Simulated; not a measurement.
PtSe:

```
CELL_PARAMETERS angstrom
0.00000 3.03745 3.03745
3.03745 0.00000 3.03745
3.03745 3.03745 0.00000
ATOMIC_POSITIONS crystal
Pt 0.00000 0.00000 0.00000
Se 0.25000 0.25000 0.25000
```

The cell comes from a database or a generator and needn't be the stable form of this composition.

- Program: an electronic-structure code
- Task: relaxation of cell and atoms
- Functional: r2SCAN
- Dispersion: D3(BJ)
- Potentials or basis: built-in PAW
- Cutoff: 500 eV (not typed: the program's choice for these potentials)
- k mesh: 8 × 8 × 8
- Occupations: fermi-dirac, width 0.05 eV
- Spin: no spin polarisation

At the start: volume 28.02 Å³/atom.

How do energy, volume and symmetry change on relaxing?

It ends after 6 steps and the volume is 22.15 Å³/atom (-21.0 %); space group F-43m (No. 216, to 0.05 Å).

Step by step:
| step | energy change (eV) | largest force (eV/Å) | volume (Å³) |
| --- | --- | --- | --- |
| 1 | 0.0000 | 0.0000 | 56.05 |
| 2 | -0.5785 | 0.0000 | 48.13 |
| 3 | -0.6174 | 0.0000 | 41.71 |
| 4 | -0.6756 | 0.0000 | 44.81 |
| 5 | -0.6778 | 0.0000 | 44.30 |
| 6 | -0.6766 | 0.0000 | 44.30 |

Final structure:
```yaml
crystal:
  lattice:
    - [0.00000, 2.80843, 2.80843]
    - [2.80843, 0.00000, 2.80843]
    - [2.80843, 2.80843, 0.00000]
  atoms:
    - { symbol: Pt, position: [0.00000, 0.00000, 0.00000] }
    - { symbol: Se, position: [0.25000, 0.25000, 0.25000] }
```

Caveat: the volume moved by over 15 %; the plane-wave basis is chosen anew once the cell has moved, so the energies of steps on either side of that aren't comparable; pairwise dispersion overbinds metals, which lowers pressure and volume; the PAW data sets come from PBE, with cores solved anew for the run's functional, which leaves a small shift of forces and pressure; the dispersion damping was fitted for another functional or another form of the correction.

Time and hardware: the r2SCAN+D3(BJ) cell relaxation behind this (2 atoms in its input) needed 22 s of wall time on 2 threads of Arm Neoverse V2, with a peak memory of 0.5 GiB. The command was `dft run input.yaml --threads 2 --pin off --max-ram 5632MiB --backend cpu --events-out ev --progress --plain --runs-dir out`. The host was shared with other jobs. The program was a development build.
